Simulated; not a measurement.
# PtSeS3: from a guess to a relaxed structure, part 2 of 2

Where does this trial cell of PtSeS3 go when cell and atoms are let free?

DFT PBE, scalar-relativistic, plane waves, PAW. Earlier steps stand in the parts before.

## Step 4: Final relaxation

The input, input.yaml:

```yaml
crystal:
  lattice:
    - [4.52268992, 0.0, 0.0]
    - [0.0, 4.66858314, 0.0]
    - [0.0, 0.0, 4.91485086]
  atoms:
    - { symbol: Pt, position: [0.5, 0.5, 0.5] }
    - { symbol: Se, position: [0.0, 0.0, 0.0] }
    - { symbol: S, position: [0.0, 0.5, 0.5] }
    - { symbol: S, position: [0.5, 0.5, 0.0] }
    - { symbol: S, position: [0.5, 0.0, 0.5] }
basis:
  ecutwfc: 420
kpoints:
  mp_grid: { grid: [8, 8, 8] }
hamiltonian:
  xc: pbe
scf:
  occupations: { method: gaussian, width: 0.1 }
output:
  forces: true
  stress: true
  eigenvalues: true
  write_density: true
  write_potential: true
  elf: true
  volumetric_format: npy
relax:
  adjacent_minimum: "off"
  f_tol: 0.01
  max_steps: 80
  cell: { stress_tol: 0.05 }
```

Run with:

```sh
$ dft run input.yaml --threads 1 --pin off --max-ram 2560MiB --backend cpu --events-out ev --progress --plain --runs-dir out
```

Standard output:

```text
Warning: RAYON_NUM_THREADS=1 ignored (pool sized by the plan → 1); use --threads N
Engine: dft, aarch64-unknown-linux-gnu
Pseudopotentials: kind: paw
Pseudopotential: Pt, paw, valence charge 18, recommended cutoff 420 eV (normal), Pt.paw
Pseudopotential: Se, paw, valence charge 16, recommended cutoff 420 eV (normal), Se.paw
Pseudopotential: S, paw, valence charge 6, recommended cutoff 420 eV (normal), S.paw
Functional definition: PBE
  parameter kappa = 0.804
  parameter beta = 0.06672455060314922
  exchange = pbe_x(kappa = kappa, mu = beta*pi^2/3)
  correlation = pbe_c(beta = beta)
Crystal: 5 atoms, lattice volume = 103.775 Å³
Basis set: ecut = 420 eV, 2013 PW (Γ), exchange–correlation on 64×64×72 points (8 copies of the dense FFT grid, shifted against one another)
Bands: 32, of which v1, the nominal top of the filled ones, is band 26 counted from 1 (25 counted from 0)
Symmetry: 8 space group operations
Space group: Pmmm (ITA 47), of the structure as read, at distance tolerance 4.7e-5 Å
k-points: 125 of 512
Non-local potential: Pt, projectors of the file, l = 0: 3, l = 1: 2, l = 2: 2, l = 3: 1
Non-local potential: Se, projectors of the file, l = 0: 2, l = 1: 2, l = 2: 3, l = 3: 1
Non-local potential: S, projectors of the file, l = 0: 2, l = 1: 2, l = 2: 2
PAW form: soft (Blöchl's): semilocal exchange-correlation on the pseudo side does not see the compensation charge
PAW one-centre angular grid: Pt, 590 points (default); XC on 64 Gauss nodes
PAW one-centre angular grid: Se, 590 points (default); XC on 64 Gauss nodes
PAW one-centre angular grid: S, 110 points (default); XC on 64 Gauss nodes
Initial density: superposition of atomic densities (neutral atoms: chi_scale 0, normalization atom), corrected by the library's trained network
Initial wavefunctions: pseudopotential atomic-orbital guess
Functional: x = pbe(κ = 0.804, μ = 0.2195149727645171), c = pbe(β = 0.06672455060314922)
SCF iter   1: F=—  HF=-20694.729562 eV  |F-HF|=—  |Δ(HF+E_count)|=         —  Δρ=8.99e-3  dr2=1.69e-1  ethr=1.77e-3  ⟨swp⟩=6.0  Hψ=16859  notcnv=0
preconditioner: auto → Kerker (q_TF=auto, 2.432 Å⁻¹)  [metal: Δε(μ)=0.006 eV  Ē_g=8.496 eV  σ=0.100 eV  W_gap=0.03  n_scr=26 (ndim 8)  ℏωp=21.3 eV  f_vac=0.000  D(μ)=5.58/eV (n_scr^D=56)]
SCF iter   2: F=—  HF=-20694.712714 eV  |F-HF|=—  |Δ(HF+E_count)|=   1.68e-2  Δρ=4.75e-3  dr2=5.57e-2  ethr=3.25e-4  ⟨swp⟩=1.0  Hψ=5000  notcnv=0
SCF iter   3: F=—  HF=-20694.705235 eV  |F-HF|=—  |Δ(HF+E_count)|=   7.48e-3  Δρ=8.24e-4  dr2=2.05e-3  ethr=1.07e-4  ⟨swp⟩=1.0  Hψ=3902  notcnv=0  defer=1
SCF iter   4: F=—  HF=-20694.705083 eV  |F-HF|=—  |Δ(HF+E_count)|=   1.52e-4  Δρ=2.61e-4  dr2=6.05e-5  ethr=3.94e-6  ⟨swp⟩=2.0  Hψ=6044  notcnv=0  defer=1
SCF iter   5: F=—  HF=-20694.705348 eV  |F-HF|=—  |Δ(HF+E_count)|=   2.65e-4  Δρ=9.57e-5  dr2=1.45e-5  ethr=1.16e-7  ⟨swp⟩=2.0  Hψ=6543  notcnv=0  defer=1
SCF iter   6: F=—  HF=-20694.705350 eV  |F-HF|=—  |Δ(HF+E_count)|=   2.10e-6  Δρ=2.92e-5  dr2=1.15e-6  ethr=2.79e-8  ⟨swp⟩=2.6  Hψ=6060  notcnv=0  defer=1
SCF iter   7: F=—  HF=-20694.705351 eV  |F-HF|=—  |Δ(HF+E_count)|=   3.55e-7  Δρ=9.38e-6  dr2=1.87e-7  ethr=2.20e-9  ⟨swp⟩=2.4  Hψ=5165  notcnv=0  defer=1
SCF iter   8: F=-20694.705351 eV  HF=-20694.705351 eV  |F-HF|=1.02e-9  |Δ(HF+E_count)|=   7.43e-8  Δρ=2.82e-6  dr2=1.09e-8  ethr=1.92e-10  ⟨swp⟩=10.9  Hψ=25211  notcnv=0
SCF 1 converged in 8 iterations: F = -20694.705351 eV  dr2 = 1.09e-8
relax step   1: F+E_penalty+E_count = -20694.70535075 eV  Δ(F+E_penalty+E_count) = +0.000e0 eV  max|allowed force component| = 5.550e-28 eV/Å  Δτ_max = 0.0000 Å  P = +0.160 GPa  Ω = 103.775 Å³  (8 SCF iters, dr2 threshold 1.00e-7 eV, accepted)
Crystal: 5 atoms, lattice volume = 103.680 Å³
Initial density: handed on by an earlier stage of this run
Initial wavefunctions: those handed on with the density
iter 1 solved again at ethr=6.13e-6 eV; its pass at ethr=3.10e-3 eV (dr2=3.19e-3 eV) is discarded
SCF iter   1: F=—  HF=-20694.717706 eV  |F-HF|=—  |Δ(HF+E_count)|=         —  Δρ=1.28e-3  dr2=3.25e-3  ethr=6.13e-6  ⟨swp⟩=2.0  Hψ=20530  notcnv=0
preconditioner: auto → Kerker (q_TF=auto, 2.432 Å⁻¹)  [metal: Δε(μ)=0.003 eV  Ē_g=8.488 eV  σ=0.100 eV  W_gap=0.02  n_scr=26 (ndim 8)  ℏωp=21.3 eV  f_vac=0.000  D(μ)=5.97/eV (n_scr^D=64)]
SCF iter   2: F=—  HF=-20694.717440 eV  |F-HF|=—  |Δ(HF+E_count)|=   2.66e-4  Δρ=7.07e-4  dr2=1.02e-3  ethr=6.13e-6  ⟨swp⟩=1.0  Hψ=4000  notcnv=0
SCF iter   3: F=—  HF=-20694.717321 eV  |F-HF|=—  |Δ(HF+E_count)|=   1.19e-4  Δρ=1.01e-4  dr2=1.89e-5  ethr=1.96e-6  ⟨swp⟩=1.0  Hψ=4001  notcnv=0
SCF iter   4: F=—  HF=-20694.717579 eV  |F-HF|=—  |Δ(HF+E_count)|=   2.58e-4  Δρ=2.60e-5  dr2=9.40e-7  ethr=3.63e-8  ⟨swp⟩=2.0  Hψ=6494  notcnv=0
iter 5 did not close the SCF: its close was put off for the readings that it lacked (scf_convergence_deferred on its scf_iter line)
SCF iter   5: F=-20694.717578 eV  HF=-20694.717578 eV  |F-HF|=1.58e-8  |Δ(HF+E_count)|=   5.55e-7  Δρ=1.02e-5  dr2=1.02e-7  ethr=1.81e-9  ⟨swp⟩=2.0  Hψ=6684  notcnv=0
SCF iter   6: F=-20694.717578 eV  HF=-20694.717578 eV  |F-HF|=1.38e-9  |Δ(HF+E_count)|=   4.64e-8  Δρ=2.57e-6  dr2=9.30e-9  ethr=1.96e-10  ⟨swp⟩=6.1  Hψ=24807  notcnv=0
SCF 2 converged in 6 iterations: F = -20694.717578 eV  dr2 = 9.30e-9
relax step   2: F+E_penalty+E_count = -20694.71757834 eV  Δ(F+E_penalty+E_count) = -1.223e-2 eV  max|allowed force component| = 1.893e-30 eV/Å  Δτ_max = 0.0000 Å  P = +0.052 GPa  Ω = 103.680 Å³  energy of the carried Pulay correction = -6.351e-6 eV  (6 SCF iters, dr2 threshold 5.00e-7 eV, accepted)
Crystal: 5 atoms, lattice volume = 102.760 Å³
Basis set: ecut = 420 eV, 2019 PW (Γ), exchange–correlation on 64×64×72 points (8 copies of the dense FFT grid, shifted against one another)
iter 1 solved again at ethr=2.22e-5 eV; its pass at ethr=3.10e-3 eV (dr2=1.15e-2 eV) is discarded
SCF iter   1: F=—  HF=-20694.731341 eV  |F-HF|=—  |Δ(HF+E_count)|=         —  Δρ=2.85e-3  dr2=1.13e-2  ethr=2.22e-5  ⟨swp⟩=2.4  Hψ=22791  notcnv=0
preconditioner: auto → Kerker (q_TF=auto, 2.435 Å⁻¹)  [metal: Δε(μ)=0.008 eV  Ē_g=8.530 eV  σ=0.100 eV  W_gap=0.04  n_scr=26 (ndim 8)  ℏωp=21.4 eV  f_vac=0.000  D(μ)=6.14/eV (n_scr^D=72)]
SCF iter   2: F=—  HF=-20694.730366 eV  |F-HF|=—  |Δ(HF+E_count)|=   9.75e-4  Δρ=1.56e-3  dr2=3.54e-3  ethr=2.18e-5  ⟨swp⟩=1.0  Hψ=4000  notcnv=0
SCF iter   3: F=—  HF=-20694.729943 eV  |F-HF|=—  |Δ(HF+E_count)|=   4.23e-4  Δρ=2.31e-4  dr2=8.91e-5  ethr=6.81e-6  ⟨swp⟩=1.0  Hψ=4010  notcnv=0
SCF iter   4: F=—  HF=-20694.730141 eV  |F-HF|=—  |Δ(HF+E_count)|=   1.98e-4  Δρ=7.05e-5  dr2=6.90e-6  ethr=1.71e-7  ⟨swp⟩=2.0  Hψ=6733  notcnv=0
SCF iter   5: F=—  HF=-20694.730135 eV  |F-HF|=—  |Δ(HF+E_count)|=   5.77e-6  Δρ=2.69e-5  dr2=4.95e-7  ethr=1.33e-8  ⟨swp⟩=2.0  Hψ=6847  notcnv=0
SCF iter   6: F=-20694.730135 eV  HF=-20694.730135 eV  |F-HF|=4.92e-9  |Δ(HF+E_count)|=   1.43e-7  Δρ=6.75e-6  dr2=5.89e-8  ethr=9.52e-10  ⟨swp⟩=10.2  Hψ=34167  notcnv=0
SCF 3 converged in 6 iterations: F = -20694.730135 eV  dr2 = 5.89e-8
relax step   3: F+E_penalty+E_count = -20694.73013548 eV  Δ(F+E_penalty+E_count) = -1.256e-2 eV  max|allowed force component| = 4.094e-29 eV/Å  Δτ_max = 0.0000 Å  P = +0.543 GPa  Ω = 102.760 Å³  energy of the carried Pulay correction = +6.026e-5 eV  (6 SCF iters, dr2 threshold 5.00e-7 eV, accepted)
[... 12 lines left out ...]
relax step   4: F+E_penalty+E_count = -20694.72909825 eV  Δ(F+E_penalty+E_count) = +1.037e-3 eV  max|allowed force component| = 2.966e-29 eV/Å  Δτ_max = 0.0000 Å  P = -0.938 GPa  Ω = 104.459 Å³  energy of the carried Pulay correction = -1.572e-4 eV  (6 SCF iters, dr2 threshold 5.00e-7 eV, rejected (line search))
[... 14 lines left out ...]
relax step   5: F+E_penalty+E_count = -20694.73228645 eV  Δ(F+E_penalty+E_count) = -2.151e-3 eV  max|allowed force component| = 2.004e-29 eV/Å  Δτ_max = 0.0000 Å  P = +0.015 GPa  Ω = 103.311 Å³  energy of the carried Pulay correction = -1.622e-5 eV  (9 SCF iters, accepted)
[... 11 lines left out ...]
relax step   6: F+E_penalty+E_count = -20694.73364634 eV  Δ(F+E_penalty+E_count) = -1.360e-3 eV  max|allowed force component| = 8.488e-29 eV/Å  Δτ_max = 0.0000 Å  P = -0.006 GPa  Ω = 103.214 Å³  energy of the carried Pulay correction = -3.361e-5 eV  (6 SCF iters, dr2 threshold 7.77e-8 eV, accepted)
[... 10 lines left out ...]
relax step   7: F+E_penalty+E_count = -20694.73382013 eV  Δ(F+E_penalty+E_count) = -1.738e-4 eV  max|allowed force component| = 5.680e-30 eV/Å  Δτ_max = 0.0000 Å  P = -0.000 GPa  Ω = 103.192 Å³  energy of the carried Pulay correction = -4.224e-5 eV  (6 SCF iters, dr2 threshold 6.66e-9 eV, accepted)
Basis set: ecut = 420 eV, 2007 PW (Γ), exchange–correlation on 64×64×64 points (8 copies of the dense FFT grid, shifted against one another)
Initial wavefunctions: pseudopotential atomic-orbital guess (no wavefunctions were taken with the density)
iter 1 solved again at ethr=2.03e-7 eV; its pass at ethr=3.10e-3 eV (dr2=1.06e-4 eV) is discarded
SCF iter   1: F=—  HF=-20694.732216 eV  |F-HF|=—  |Δ(HF+E_count)|=         —  Δρ=3.31e-4  dr2=2.88e-6  ethr=2.03e-7  ⟨swp⟩=3.0  Hψ=26762  notcnv=0
SCF iter   2: F=—  HF=-20694.733394 eV  |F-HF|=—  |Δ(HF+E_count)|=   1.18e-3  Δρ=1.68e-4  dr2=7.04e-7  ethr=5.53e-9  ⟨swp⟩=2.1  Hψ=5258  notcnv=0
SCF iter   3: F=—  HF=-20694.733760 eV  |F-HF|=—  |Δ(HF+E_count)|=   3.66e-4  Δρ=6.52e-6  dr2=6.09e-9  ethr=1.35e-9  ⟨swp⟩=2.0  Hψ=5913  notcnv=0
SCF iter   4: F=—  HF=-20694.733760 eV  |F-HF|=—  |Δ(HF+E_count)|=   4.54e-7  Δρ=9.23e-7  dr2=7.63e-10  ethr=1.17e-11  ⟨swp⟩=2.1  Hψ=6656  notcnv=0
SCF iter   5: F=—  HF=-20694.733760 eV  |F-HF|=—  |Δ(HF+E_count)|=   1.33e-9  Δρ=3.22e-7  dr2=2.01e-10  ethr=1.47e-12  ⟨swp⟩=2.0  Hψ=6656  notcnv=0
SCF iter   6: F=-20694.733760 eV  HF=-20694.733760 eV  |F-HF|=2.55e-11  |Δ(HF+E_count)|=  8.73e-11  Δρ=1.64e-7  dr2=4.84e-11  ethr=1.00e-12  ⟨swp⟩=4.8  Hψ=19004  notcnv=0
SCF 8 converged in 6 iterations: F = -20694.733760 eV  dr2 = 4.84e-11
relax step   8: F+E_penalty+E_count = -20694.73376032 eV  Δ(F+E_penalty+E_count) = +5.981e-5 eV  max|allowed force component| = 9.940e-30 eV/Å  Δτ_max = 0.0000 Å  P = -0.000 GPa  Ω = 103.192 Å³  stress off target by 9.85e-3 GPa  SCF on the basis re-selected at this cell (its energy is not comparable with the rows above)  (6 SCF iters)
basis re-selected at this cell: Δ(F+E_penalty+E_count) = +5.981e-5 eV, ΔP = -0.000 GPa vs the last step (what re-selecting the basis moved, of the pressure what is left beyond the Pulay correction that the steps carried, after the strain that the cell walked since its last selection, with what the two solves' SCF thresholds leave and, on support functions, any second-order correction that the steps lacked; it is no measure of the basis error at this ecutwfc). The dense FFT grid was sized anew with the basis: this SCF ran on 32×32×32 points, the steps before it on 32×32×36, so part of this shift can come from that change (see relax.cell in the input reference). This SCF's stress stands 9.85e-3 GPa from its target on what of the cell is left free (relax.cell.stress_tol is 5.00e-2 GPa) and its largest allowed force component is 9.94e-30 eV/Å (relax.f_tol is 1.00e-2 eV/Å): within both
SCF converged after 6 iterations
Free energy (F): -20694.733760 eV
Harris-Foulkes:  -20694.733760 eV  (|F-HF|=2.55e-11)
Internal energy: -20694.703109 eV  (E = F + TS)
E sigma→0 (E₀):  -20694.718435 eV
Entropy (-TS):   -0.030651 eV (-6.130 meV/atom)
Fermi energy:    8.199743 eV
--- Per-component energies (eV) ---
  E_band       = -753.333237
  E_kinetic    = 1067.365460
  E_local      = -5483.049135  (includes V_loc(G=0)·N_el)
  E_nonlocal   = -307.840082
  E_hartree    = 2356.563185
  E_xc         = -651.292694
  E_vxc        = -655.462517  (∫ρ·V_xc dr)
  E_paw        = -13167.415761  (= ΣΔE_a)
  E_vpaw       = -87.473223  (= ΣTr[D̂ρ^β])
  E_aug_tail   = -0.000366  (compensation charges beyond the density's cutoff)
  E_ewald      = -4509.033716
  E_smearing   = -0.030651  (= −TS)
  E_closure    = 0.000000  (closes the sum)
  Σ components = -20694.733760   (vs F -20694.733760, Δ=0.00e0)
--- Forces (eV/Å), atoms counted from 1 ---
  atom   1  Pt     0.00000000     0.00000000     0.00000000
  atom   2  Se    -0.00000000    -0.00000000     0.00000000
  atom   3  S      0.00000000     0.00000000     0.00000000
  atom   4  S     -0.00000000     0.00000000     0.00000000
  atom   5  S     -0.00000000     0.00000000     0.00000000
  max |Σ_I F_I| component: 1.34e-29 eV/Å
--- Stress (GPa, compression-positive) ---
        0.009853      -0.000000      -0.000000
       -0.000000      -0.007205      -0.000000
       -0.000000      -0.000000      -0.003664
  P = ⅓ Tr σ = -0.0003 GPa (-0.003 kbar)
--- Band table (eV; the first three rows and the last of 125) ---
  k-point 0: bands = ["-90.9788", "-45.2269", "-45.2217", "-45.2205", "-39.8471", "-39.8468", "-39.8466", "-39.8464", "-39.8462", "-6.1799", "-4.1928", "-4.1836", "-3.3722", "3.5103", "3.5111", "3.5144", "4.3717", "4.3732", "4.3791", "6.0290", "6.0328", "6.6357", "6.6401", "6.6413", "7.1091", "7.1098", "7.1125", "9.2882", "9.2887", "9.2906", "10.5938", "14.1735"]
  k-point 1: bands = ["-90.9788", "-45.2269", "-45.2219", "-45.2205", "-39.8471", "-39.8468", "-39.8466", "-39.8464", "-39.8462", "-6.1042", "-4.1934", "-4.1826", "-3.4007", "3.1502", "3.5056", "3.5087", "4.3375", "4.3435", "4.3758", "5.6896", "6.0339", "6.6481", "6.6530", "7.0212", "7.1448", "7.1959", "7.1989", "9.1029", "9.2083", "9.2095", "11.0961", "14.4247"]
  k-point 2: bands = ["-90.9788", "-45.2269", "-45.2221", "-45.2205", "-39.8471", "-39.8468", "-39.8466", "-39.8464", "-39.8462", "-5.8924", "-4.2800", "-4.1752", "-3.4007", "2.3190", "3.4829", "3.4835", "4.2835", "4.2860", "4.3821", "5.6855", "6.0411", "6.6837", "6.6867", "6.8213", "7.3536", "7.3555", "7.4102", "8.7502", "9.0661", "9.0677", "12.4920", "15.1414"]
  k-point 124: bands = ["-90.9788", "-45.2276", "-45.2225", "-45.2212", "-39.8471", "-39.8468", "-39.8466", "-39.8464", "-39.8462", "-4.0286", "-4.0206", "-4.0186", "-3.7914", "0.4026", "1.5226", "1.5403", "2.3239", "2.3258", "2.3339", "6.2558", "6.2582", "6.2588", "8.5316", "8.5355", "8.5364", "9.8575", "9.8589", "9.8644", "13.1745", "13.2023", "14.6202", "14.6228"]
--- Relaxed structure (7 steps of the walk, 6 accepted, 1 SCFs on fresh bases) ---
  F+E_penalty+E_count = -20694.73376032 eV   max|allowed force component| = 9.940e-30 eV/Å   (the final SCF, on the basis selected at the relaxed cell)
  cell:  # Å, volume = 103.1922 Å³
    - [4.685751783982992, 1.7052748017549813e-32, 2.9656960961512744e-32]
    - [1.760283665111436e-32, 4.693582162342223, -9.949429411499421e-33]
    - [3.2228512743388766e-32, -1.0474261726356922e-32, 4.692054175895546]
  atoms:
    - { symbol: Pt, position: [0.49999999999999994, 0.5, 0.5] }
    - { symbol: Se, position: [2.671463520428966e-35, 1.80164515631381e-83, -8.878061928113788e-37] }
    - { symbol: S, position: [-2.8447094268129563e-34, 0.5, 0.5] }
    - { symbol: S, position: [0.49999999999999994, 0.5, 3.061400664915556e-38] }
    - { symbol: S, position: [0.49999999999999994, 3.4211388289180104e-49, 0.5] }
```

Run time: 3.3 min. Hardware: 1 thread of Arm Neoverse V1, shared host; peak memory 0.6 GiB.

Step by step:

```csv
step,E - E(step 1) (eV/cell),largest force component (eV/Å),pressure (GPa),volume (Å³)
1,0.0000,0.0000,0.16,103.77
2,-0.0122,0.0000,0.05,103.68
3,-0.0248,0.0000,0.54,102.76
4,-0.0237,0.0000,-0.94,104.46
5,-0.0269,0.0000,0.02,103.31
6,-0.0283,0.0000,-0.01,103.21
7,-0.0285,0.0000,0.00,103.19
8,-0.0284,0.0000,0.00,103.19
```

Step 1 is the start. Step 8 repeats the geometry before it on a plane-wave basis chosen anew for that cell, so its energy need not be comparable with the rows above. Step 4 was tried and not accepted.

|  | before | after | change |
| --- | --- | --- | --- |
| a (Å) | 4.523 | 4.686 | +3.6 % |
| b (Å) | 4.669 | 4.694 | +0.5 % |
| c (Å) | 4.915 | 4.692 | -4.5 % |
| volume (Å³/atom) | 20.75 | 20.64 | -0.6 % |
| shortest distance (Å) | 2.261 | 2.343 | +3.6 % |
| space group (0.01 Å) | Pmmm | Pm-3m | changed |

Forces and stress were held to the start's 8 operations: a distortion of lower symmetry was not tested.

Density in a lattice plane of the grid's cell (edges 4.69 and 4.69 Å, at 0.500 of the third edge), which holds Pt and S.

Values in e/Å³, 12 rows by 12 columns:
```
 0.03  0.04  0.07  0.22  0.69  1.11  0.88  1.11  0.69  0.22  0.07  0.04
 0.07  0.07  0.07  0.14  0.38  0.78  0.98  0.78  0.38  0.14  0.07  0.07
 0.27  0.22  0.14  0.15  0.28  0.53  0.68  0.53  0.28  0.15  0.14  0.22
 0.87  0.69  0.38  0.28  0.53  1.48  2.24  1.48  0.53  0.28  0.38  0.69
 0.94  1.11  0.78  0.53  1.48  6.11  8.61  6.11  1.48  0.53  0.78  1.11
 0.00  0.88  0.98  0.68  2.25  8.62 11.97  8.62  2.25  0.68  0.98  0.88
 0.94  1.11  0.78  0.53  1.48  6.11  8.61  6.11  1.48  0.53  0.78  1.11
 0.87  0.69  0.38  0.28  0.53  1.48  2.24  1.48  0.53  0.28  0.38  0.69
 0.27  0.22  0.14  0.15  0.28  0.53  0.68  0.53  0.28  0.15  0.14  0.22
 0.07  0.07  0.07  0.14  0.38  0.78  0.98  0.78  0.38  0.14  0.07  0.07
 0.03  0.04  0.07  0.22  0.69  1.11  0.88  1.11  0.69  0.22  0.07  0.04
 0.02  0.03  0.08  0.27  0.87  0.94  0.00  0.94  0.87  0.27  0.08  0.03
```
Columns run along the first of these edges and rows up along the second, over one cell in 12 and 12 even steps from the bottom left corner. Atoms in the plane (fractional): Pt at (0.50, 0.50), S at (1.00, 0.50), S at (0.50, 0.00).

ELF in the same plane.

Ten even steps from '0' (0.01) to '9' (0.87):
```
000014799962026999741000
000002689986568998620000
110001357888888875310001
443100134677777643100134
886421122334443322112468
999753222333333322235799
999974323455555432347999
678986324567776542368987
125897424677777642479852
003897424677777642479830
125897424677777642479852
678986324567776542368987
999974323455555432347999
999753222333333322235799
886421122334443322112468
443100134677777643100134
110001357888888875310001
000002689986568998620000
000014799962026999741000
000025899950005999852000
```
Columns run along the first of these edges and rows up along the second, over one cell in 24 and 20 even steps from the bottom left corner. Atoms in the plane (fractional): Pt at (0.50, 0.50), S at (1.00, 0.50), S at (0.50, 0.00).

Both are smooth fields of the valence electrons: close to the nuclei they are not physical.

Outside the cores ELF peaks at 0.88 beside S, off the lines to its neighbours, 0.8 Å from S; 0.80 in the shell around S, 0.8 Å from S; 0.80 in the shell around Se, 0.8 Å from Se.

## Step 5: Variant: mp_grid.grid [4, 4, 4], xc revpbe, hubbard.sites [{species: Pt, l: d, u_eff: 1.0}], hubbard.double_counting fll

The input, input.yaml:

```yaml
crystal:
  lattice:
    - [4.685751784, 0.0, 0.0]
    - [0.0, 4.6935821623, 0.0]
    - [0.0, 0.0, 4.6920541759]
  atoms:
    - { symbol: Pt, position: [0.5, 0.5, 0.5] }
    - { symbol: Se, position: [0.0, 0.0, 0.0] }
    - { symbol: S, position: [0.0, 0.5, 0.5] }
    - { symbol: S, position: [0.5, 0.5, 0.0] }
    - { symbol: S, position: [0.5, 0.0, 0.5] }
basis:
  ecutwfc: 420
kpoints:
  mp_grid: { grid: [4, 4, 4] }
hamiltonian:
  xc: revpbe
  hubbard: { sites: [{ species: Pt, l: d, u_eff: 1.0 }], double_counting: fll }
scf:
  occupations: { method: gaussian, width: 0.1 }
output:
  forces: true
  eigenvalues: true
  stress: true
```

Run with:

```sh
$ dft run input.yaml --threads 1 --pin off --max-ram 2560MiB --backend cpu --events-out ev --progress --plain --runs-dir out
```

Standard output (excerpt; [...] marks lines left out):

```text
Warning: RAYON_NUM_THREADS=1 ignored (pool sized by the plan → 1); use --threads N
Pt: projections on atomic orbitals take those of the free atom [Kr 4d10 4f14] 5s2 5p6 5d9 6s1, of charge +0.00 (hamiltonian.pseudopotentials.projection_atoms); the dataset's partial waves leave at most 9.1e-5 of an orbital's norm unspanned inside its sphere
[...]
  atom   2  Se     0.00000000     0.00000000     0.00000000
  atom   3  S      0.00000000     0.00000000     0.00000000
  atom   4  S     -0.00000000     0.00000000     0.00000000
  atom   5  S     -0.00000000     0.00000000     0.00000000
[...]
--- Stress (GPa, compression-positive) ---
        1.265604       0.000000       0.000000
        0.000000       1.232244       0.000000
        0.000000       0.000000       1.239847
  P = ⅓ Tr σ = 1.2459 GPa (12.459 kbar)
--- Band table (eV; the first three rows and the last of 27) ---
[...]
Occupation matrices written to <dir>
```

Wall time 8.4 s (1 thread of Arm Neoverse V1, shared host); peak memory 0.44 GiB.

| run | ending | energy change | pressure (GPa) | gap (eV) | force (eV/Å) | cycles | time |
| --- | --- | --- | --- | --- | --- | --- | --- |
| step 4 | converged | - | 0.0 | 0.00 | 0.00 | - | 3.3 min |
| variant | converged | not comparable | 1.2 | 0.00 | 0.00 | 12 | 8.4 s |

A change of functional puts the total energy on another scale; the pressure goes from 0.0 to 1.2 GPa. The k-point mesh and Hubbard U changed too.

## Step 6: What came out

What follows sums up all 2 parts. Changes of volume or cell count from the first structure of part 1.

```
                              quantity                                                                      value
symmetry at the end (tolerance 0.05 Å)                                                space group Pm-3m (No. 221)
                     conventional cell  a = 4.690 Å, b = 4.690 Å, c = 4.690 Å, α = 90.00°, β = 90.00°, γ = 90.00°
                                volume                                                              20.64 Å³/atom
              energy over the elements                                                              +0.71 eV/atom
                       gap on the mesh                                                               none (metal)
```

The symmetry goes from space group Pmmm (No. 47) to space group Pm-3m (No. 221) (read at 0.05 Å; 0.001 Å gives Pmmm (No. 47)), and the volume per atom shrinks by 0.6 % from the first guess. With a positive formation energy it can't be a ground state. No finished test with a distortion of lower symmetry is shown, so the end may be a saddle point. The runs treat Pt without spin-orbit coupling. Other magnetic orders were not searched.
